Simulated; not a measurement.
# interstitial O in Si: molecular dynamics, part 2 of 3

The start is relaxed first. Runs: 170 steps of 1 fs under a Nosé-Hoover thermostat at 1200 K; 100 steps of 1 fs under a Langevin thermostat at 1680 K. The host cell (diamond) has 16 atoms; the extra atom is the last.

DFT PBE, plane waves, PAW, scalar-relativistic, collinear spin. Earlier steps stand in the parts before.

**6. Frames and traces**

One step in 13; energies are changes from step 0; msd is the mean square displacement from the start, the centre of mass held:

```tsv
time (fs)	T (K)	potential energy change (meV/atom)	conserved energy change (meV/atom)	msd Si (Å²)	msd O (Å²)
0.0	1200	0.0	0.00	0.000	0.000
13.0	556	78.6	0.15	0.012	0.046
26.0	552	80.1	0.10	0.026	0.121
39.0	741	60.2	0.06	0.040	0.153
52.0	326	114.0	0.14	0.061	0.114
65.0	476	98.8	0.11	0.071	0.051
78.0	699	78.9	0.07	0.070	0.022
91.0	465	114.9	0.16	0.067	0.015
104.0	812	82.4	0.09	0.052	0.024
117.0	840	93.5	0.14	0.038	0.032
130.0	993	91.1	0.14	0.028	0.022
143.0	1301	75.4	0.11	0.026	0.028
156.0	1063	127.6	0.20	0.043	0.063
169.0	1294	120.4	0.14	0.065	0.137
170.0	1327	118.2	0.13	0.067	0.144
```

time (fs), T (K) and a bar:
```
      0.0       1200 ##########################
      7.0        941 ###################
     15.0        468 #####
     22.0        433 ####
     30.0        685 ###########
     37.0        769 ##############
     44.0        593 ########
     52.0        326 #
     59.0        305 
     67.0        547 #######
     74.0        713 ############
     81.0        640 ##########
     89.0        465 #####
     96.0        573 ########
    103.0        791 ##############
    111.0        862 ################
    118.0        839 ################
    126.0        910 ##################
    133.0       1064 ######################
    140.0       1239 ###########################
    148.0       1309 #############################
    155.0       1094 #######################
    163.0       1071 ######################
    170.0       1327 ##############################
```

Pair distribution over the second half of the run:

```tsv
r (Å)	g Si–Si	g Si–O
0.68	0.00	0.00
0.84	0.00	0.00
1.00	0.00	0.00
1.16	0.00	0.00
1.32	0.00	0.00
1.48	0.00	0.00
1.64	0.00	5.87
1.80	0.00	1.27
1.96	0.02	0.00
2.12	0.32	0.00
2.28	3.79	0.00
2.44	2.98	0.00
2.60	0.31	0.65
2.76	0.04	1.00
2.92	0.06	1.32
3.08	0.09	1.06
```

First peaks of g(r) (not always the tallest), and, where a minimum follows, the mean number of second-named atoms round a first-named one up to the next minimum:

```tsv
pair	peak (Å)	height	minimum (Å)	neighbours
Si–Si	2.36	4.5	2.76	3.9
Si–O	1.64	5.9	1.88	0.1
```

Maxima of the velocity power spectrum (cm⁻¹, relative height; resolution about 390 cm⁻¹): 390 (100).

**7. Positions and forces**

Positions (Å) and forces (eV/Å):

```xyz
17
Lattice="0.000 5.430 5.430 5.430 0.000 5.430 5.430 5.430 0.000" Properties=species:S:1:pos:R:3:forces:R:3 pbc="T T T" time_fs=28.0 T=621 dE=1.2234
Si    0.160   -0.050   -0.050   -0.378    0.106   -1.597
Si    1.220    1.412    1.336    0.387   -0.354    0.781
Si    2.565    2.729    0.040    1.691    0.334    0.087
Si    4.363    3.953    1.240   -0.743   -0.702   -0.098
Si    2.579    0.033    2.709    0.259    0.592    0.413
Si    4.077    1.277    4.054    0.460    0.725   -0.126
Si    5.465    3.032    3.023   -0.838   -1.229    0.403
Si    6.789    4.371    4.387   -0.518   -0.081   -0.630
Si    0.010    2.709    2.817   -0.976    0.452   -0.150
Si    1.508    4.188    3.783    0.449   -0.549    1.375
Si    3.165    5.388    2.597    0.043   -0.335    0.581
Si    4.128    6.802    4.301   -0.150    0.204   -0.751
Si    2.658    2.576    5.285    0.085    1.550    0.137
Si    3.906    4.035    6.919   -0.102   -1.604   -0.349
Si    5.322    5.487    5.826   -0.424   -0.193   -0.927
Si    7.113    6.507    6.703   -0.467    1.109    0.964
O     6.513    7.250    8.084    1.223   -0.026   -0.114
17
Lattice="0.000 5.430 5.430 5.430 0.000 5.430 5.430 5.430 0.000" Properties=species:S:1:pos:R:3:forces:R:3 pbc="T T T" time_fs=57.0 T=282 dE=2.0431
Si    0.130   -0.084   -0.297   -0.047    0.311    1.971
Si    1.153    1.398    1.438    0.167    0.317   -1.123
Si    2.733    2.789    0.122   -2.099   -0.522   -0.348
Si    4.301    3.894    1.257    1.499    1.008    0.393
Si    2.562    0.163    2.759    0.573   -1.487   -0.765
Si    4.123    1.332    3.997   -1.850   -0.459    1.133
Si    5.375    2.864    3.082    0.948    1.514   -1.078
Si    6.755    4.349    4.289    0.091   -0.708    0.295
Si   -0.140    2.787    2.885    1.601   -0.215   -0.217
Si    1.670    4.234    3.824   -0.975    0.293   -1.007
Si    3.329    5.519    2.647   -0.990   -0.464   -0.755
Si    4.193    6.849    4.387   -0.096   -0.339   -0.142
Si    2.595    2.743    5.212    0.124   -2.022    0.433
Si    3.835    3.693    6.816    0.000    2.810    1.088
Si    5.288    5.319    5.785    0.416    0.450    0.267
Si    7.075    6.609    6.717   -0.111   -0.615    0.149
O     6.602    7.234    8.181    0.749    0.128   -0.293
17
Lattice="0.000 5.430 5.430 5.430 0.000 5.430 5.430 5.430 0.000" Properties=species:S:1:pos:R:3:forces:R:3 pbc="T T T" time_fs=85.0 T=534 dE=1.7577
Si    0.092   -0.019   -0.164    0.275    0.496   -0.867
Si    1.146    1.425    1.325    0.538   -0.556    1.035
Si    2.580    2.767    0.160    1.871    0.185   -0.435
Si    4.473    3.996    1.282   -1.462   -0.793   -0.498
Si    2.661   -0.027    2.633   -2.204    2.027    1.519
Si    3.895    1.341    4.113    2.088   -0.948   -1.468
Si    5.455    2.845    2.971   -0.579   -0.807    0.991
Si    6.741    4.195    4.248    0.406    0.988    0.336
Si    0.023    2.825    2.882   -0.835   -0.494   -0.552
Si    1.620    4.279    3.741   -0.209   -0.175    1.086
Si    3.278    5.538    2.562    0.132   -0.599    0.471
Si    4.215    6.842    4.394   -0.402    0.227   -0.515
Si    2.535    2.608    5.265   -0.712    1.968    0.859
Si    3.748    3.921    6.941    2.040   -1.881   -1.323
Si    5.334    5.261    5.770   -0.196    0.858    0.001
Si    7.018    6.576    6.768    0.217   -0.667   -0.322
O     6.888    7.387    8.223   -0.968    0.170   -0.317
17
Lattice="0.000 5.430 5.430 5.430 0.000 5.430 5.430 5.430 0.000" Properties=species:S:1:pos:R:3:forces:R:3 pbc="T T T" time_fs=113.0 T=855 dE=1.4817
Si    0.096    0.128   -0.147   -0.195   -0.963    0.070
Si    1.289    1.384    1.384   -0.177    1.103   -1.039
Si    2.753    2.763    0.100   -0.337   -0.050   -0.117
Si    4.400    3.943    1.219    0.606   -0.144    0.471
Si    2.395    0.026    2.725    2.728   -1.229    0.238
Si    3.961    1.238    4.024   -1.140    1.337    0.296
Si    5.412    2.748    3.029    0.329    0.761   -0.263
Si    6.779    4.216    4.306   -1.102   -0.414    0.625
Si    0.060    2.753    2.763   -0.253    0.162    0.940
Si    1.489    4.297    3.868    0.382   -0.589    0.222
Si    3.214    5.390    2.577   -0.203   -0.496    0.826
Si    4.158    6.861    4.263    0.405   -0.451   -0.824
Si    2.414    2.751    5.439    1.819   -0.382   -0.717
Si    4.018    3.953    6.914   -2.204    0.148   -0.296
Si    5.338    5.408    5.730   -0.491    0.182   -0.622
Si    7.021    6.433    6.793    0.853    1.278   -0.471
O     6.921    7.527    8.059   -1.019   -0.256    0.660
17
Lattice="0.000 5.430 5.430 5.430 0.000 5.430 5.430 5.430 0.000" Properties=species:S:1:pos:R:3:forces:R:3 pbc="T T T" time_fs=142.0 T=1283 dE=1.2856
Si    0.033    0.135   -0.136   -0.017    0.438    0.973
Si    1.462    1.499    1.316   -0.422   -1.197    0.358
Si    2.894    2.732   -0.054   -0.680    0.032    0.153
Si    4.436    3.863    1.282   -0.284    1.092   -0.940
Si    2.533   -0.061    2.900   -0.349   -0.619   -1.511
Si    3.848    1.403    4.012    0.801   -0.112    0.824
Si    5.348    2.846    3.066    0.339   -0.084   -0.053
Si    6.606    4.183    4.498    0.691    0.097   -0.788
Si    0.035    2.727    2.760    0.886    0.748   -1.168
Si    1.418    4.158    4.088   -0.641   -0.312   -0.345
Si    3.070    5.081    2.764   -0.537    0.670   -1.504
Si    4.132    6.773    3.926   -0.597   -0.148    0.817
Si    2.692    2.821    5.457   -0.649   -1.458   -0.960
Si    3.998    3.969    6.782    0.714    2.114    2.042
Si    5.241    5.652    5.605    0.719   -0.201    1.133
Si    7.189    6.562    6.723   -0.938   -0.297    0.784
O     6.676    7.439    8.057    0.964   -0.764    0.184
17
Lattice="0.000 5.430 5.430 5.430 0.000 5.430 5.430 5.430 0.000" Properties=species:S:1:pos:R:3:forces:R:3 pbc="T T T" time_fs=170.0 T=1327 dE=2.0099
Si   -0.028    0.230    0.084    0.856   -0.036   -1.599
Si    1.557    1.392    1.277    0.388   -0.079    0.876
Si    2.834    2.677   -0.225    0.742   -0.022    0.742
Si    4.446    4.010    1.223   -1.526   -1.655    0.258
Si    2.646   -0.223    2.863   -2.246    2.054    1.545
Si    3.957    1.407    4.030    0.135   -0.504   -0.089
Si    5.431    2.913    3.030   -1.018   -0.262   -0.250
Si    6.545    4.161    4.568    0.715    1.009   -0.556
Si    0.156    2.820    2.546   -0.971   -0.892    0.348
Si    1.245    3.927    4.255    0.186    0.948   -0.110
Si    2.775    4.892    2.640    0.370    0.781   -0.090
Si    4.024    6.647    3.715    0.557    0.821    0.549
Si    2.865    2.765    5.474   -0.460    0.792    0.881
Si    4.064    4.344    6.920    1.552   -2.134   -1.595
Si    5.287    5.887    5.669    0.100   -0.298   -1.075
Si    7.191    6.645    6.791   -0.447   -0.504    0.935
O     6.575    7.172    8.283    1.067   -0.020   -0.771
```

Reading of run 1. Against a set 1200 K the second half averages 945 K, going from 534 to 1327 K over that half. The conserved energy strays from its start by at most 0.22 meV/atom, 0.2 % of the mean kinetic energy, so a step of 1 fs is short enough over this time. The farthest move is 0.50 Å, against a mean nearest distance of 2.3 Å at the start: no atom has changed site so far. The interstitial O17 strays up to 0.41 Å from where this run began and ends 0.39 Å from it (the host's drift taken out), so it has kept its site.

**8. Run 2**

100 steps of 1 fs under a Langevin thermostat at 1680 K, starting from the last frame of an earlier run, with new velocities.

Input file input.yaml:

```yaml
accuracy: low
crystal:
  lattice:
    - [0.0, 5.43, 5.43]
    - [5.43, 0.0, 5.43]
    - [5.43, 5.43, 0.0]
  atoms:
    - { symbol: Si, position: [0.03160727, -0.01609246, 0.01084435] }
    - { symbol: Si, position: [0.10241338, 0.13276276, 0.15391537] }
    - { symbol: Si, position: [-0.03507253, -0.00631575, 0.52817275] }
    - { symbol: Si, position: [0.0724107, 0.15276686, 0.66601134] }
    - { symbol: Si, position: [-0.00050982, 0.52778083, -0.04053974] }
    - { symbol: Si, position: [0.13638838, 0.60582988, 0.12281962] }
    - { symbol: Si, position: [0.04709662, 0.51086065, 0.48929337] }
    - { symbol: Si, position: [0.20112442, 0.64013546, 0.56524433] }
    - { symbol: Si, position: [0.47975846, -0.01094329, 0.03960166] }
    - { symbol: Si, position: [0.63873694, 0.14478284, 0.08454662] }
    - { symbol: Si, position: [0.4380562, 0.0481065, 0.46285483] }
    - { symbol: Si, position: [0.5835744, 0.10057225, 0.64047886] }
    - { symbol: Si, position: [0.49489349, 0.51319007, 0.0144132] }
    - { symbol: Si, position: [0.66301575, 0.61138385, 0.13701761] }
    - { symbol: Si, position: [0.5771815, 0.46678069, 0.50690457] }
    - { symbol: Si, position: [0.57506471, 0.67567735, 0.64863763] }
    - { symbol: O, position: [0.81764951, 0.70772034, 0.50312256], spin: 1.0 }
magnetization:
  spin_polarized: true
basis:
  ecutwfc: 420.0
kpoints:
  mp_grid: { grid: [2, 2, 2] }
hamiltonian:
  xc: pbe
  pseudopotentials: { kind: paw, paw: { folder: soft_1 } }
scf:
  occupations: { method: fermi_dirac, width: 0.05 }
  lower_state_search: "off"
md:
  timestep: 1
  n_steps: 100
  ensemble: nvt_langevin
  temperature: 1680.0
  initial_velocities: maxwell_boltzmann
  seed: 413786
  friction: 0.02
```

The run is started by

```console
$ dft run input.yaml --threads 1 --pin off --max-ram 3072MiB --backend cpu --events-out ev --progress --plain --runs-dir out
```

The log of the run (excerpt; [...] marks lines left out):

```text
Warning: md: disabling space-group detection — thermal motion breaks the input geometry's symmetry, so no spatial operation reduces the k-mesh or symmetrises the density; time reversal is kept, so that k and −k are solved as one point where they differ and the mesh holds both, and exact [...]
Warning: RAYON_NUM_THREADS=1 ignored (pool sized by the plan → 1); use --threads N
[...]
Pseudopotentials: kind: paw
Pseudopotential: Si, paw, valence charge 4, recommended cutoff 420 eV (normal), <dir>
Pseudopotential: O, paw, valence charge 6, recommended cutoff 420 eV (normal), <dir>
Functional definition: PBE
[...]
Crystal: 17 atoms, lattice volume = 320.206 Å³
[...]
SCF iter  15: F=-10736.857052 eV  HF=-10736.857052 eV  |F-HF|=5.46e-11  |Δ(HF+E_count)|=   2.70e-9  Δρ=9.76e-8 (↑7.97e-8 ↓9.76e-8)  dr2=7.08e-11  dr2_m=1.12e-11  M=-0.000 μB ∫|m|=0.000 μB  ethr=4.66e-12  ⟨swp⟩=1.0  Hψ=2181  notcnv=0
WARN: the starting moments were not kept: the SCF closed with an absolute magnetisation of 5.3e-6 μB, where they sum to 1 μB in size (1 site). That is at most 0.1 of that sum. Measured as dr2_m measures the in/out step, that magnetisation stands 2.3e-12 eV from none, at or under the [...]
md step     0: t =     0.00 fs  T =  1581.2 K  F+E_penalty+E_count = -10736.85705195 eV  E_kin = 3.474509 eV  (15 SCF iters)
[...]
Starting moments: Σ|m| = 1 μB on 1 of 17 sites; this step starts from the density that it was given
[...]
```

**9. The output, continued: dynamics from the last frame of the run before**

The log, continued (excerpt; [...] marks lines left out):

```text
SCF iter   1: F=—  HF=-10736.835575 eV  |F-HF|=—  |Δ(HF+E_count)|=         —  Δρ=6.03e-4 (↑6.03e-4 ↓5.94e-4)  dr2=5.30e-3  dr2_m=4.57e-5  M=0.000 μB ∫|m|=0.001 μB  β_m=0.30  ethr=5.67e-6  ⟨swp⟩=4.4  Hψ=4780  notcnv=0
[...]
spin=Collinear: Resta preconditioning applied to the charge; magnetization (m = ρ↑ − ρ↓) channel mixes plain (no charge-response kernel on spin).
[...]
  atom   3  Si     0.47497948     1.33547543    -0.99519637
  atom   4  Si    -0.82765386     1.13036148    -0.66131510
  atom   5  Si    -0.48429752    -0.03793601     0.01281946
  atom   6  Si     0.43104326     0.71577902     0.08964909
  atom   7  Si    -0.51266048    -0.12849281     1.99779886
  atom   8  Si    -0.00992435     0.20565205    -1.20622751
[...]
--- MD trajectory: 100 steps, t = 0.0 → 100.0 fs ---
  final state: T = 1569.7 K   F+E_penalty+E_count = -10735.47650091 eV   E_kin = 3.449304 eV
```

Run time: 23 min. Hardware: 1 thread of Arm Neoverse V2, shared host; peak memory 0.72 GiB.

**10. What the atoms did**

One step in 6; energies are changes from step 0; msd is the mean square displacement from the start, the centre of mass held:

```tsv
time (fs)	T (K)	potential energy change (meV/atom)	msd O (Å²)	msd Si (Å²)
0.0	1581	0.0	0.000	0.000
6.0	1686	32.9	0.001	0.005
12.0	1203	94.3	0.006	0.018
18.0	1163	138.9	0.010	0.034
24.0	1621	134.5	0.026	0.048
30.0	2232	112.8	0.075	0.064
36.0	1657	125.7	0.146	0.081
42.0	1426	145.5	0.230	0.098
48.0	1350	147.7	0.328	0.109
54.0	1157	141.1	0.434	0.115
60.0	1448	126.7	0.509	0.119
66.0	1621	113.2	0.557	0.122
72.0	1537	101.4	0.600	0.125
78.0	1836	96.0	0.636	0.133
84.0	1612	114.8	0.626	0.151
90.0	1358	126.3	0.601	0.174
96.0	1307	99.6	0.590	0.188
100.0	1570	81.2	0.617	0.194
```

time (fs), T (K) and a bar:
```
      0.0       1581 #############
      4.0       1714 ################
      9.0       1453 #########
     13.0       1162 #
     17.0       1111 
     22.0       1340 ######
     26.0       1752 #################
     30.0       2232 ##############################
     35.0       1799 ##################
     39.0       1556 ############
     43.0       1326 ######
     48.0       1350 ######
     52.0       1345 ######
     57.0       1263 ####
     61.0       1657 ###############
     65.0       1652 ##############
     70.0       1551 ############
     74.0       1621 ##############
     78.0       1836 ###################
     83.0       1592 #############
     87.0       1530 ###########
     91.0       1355 #######
     96.0       1307 #####
    100.0       1570 ############
```

Pair distribution over the second half of the run:

```tsv
r (Å)	g Si–Si	g Si–O
0.68	0.00	0.00
0.84	0.00	0.00
1.00	0.00	0.00
1.16	0.00	0.00
1.32	0.00	0.00
1.48	0.00	0.12
1.64	0.00	3.24
1.80	0.00	2.87
1.96	0.00	0.43
2.12	0.46	0.00
2.28	3.13	0.00
2.44	2.67	1.04
2.60	0.97	0.55
2.76	0.05	0.00
2.92	0.09	1.05
3.08	0.42	0.89
```

First peaks of g(r) (not always the tallest), and, where a minimum follows, the mean number of second-named atoms round a first-named one up to the next minimum:

```tsv
pair	peak (Å)	height	minimum (Å)	neighbours
Si–Si	2.36	3.3	2.84	3.9
Si–O	1.72	5.0	2.12	0.1
```

[end of part 2 of 3]
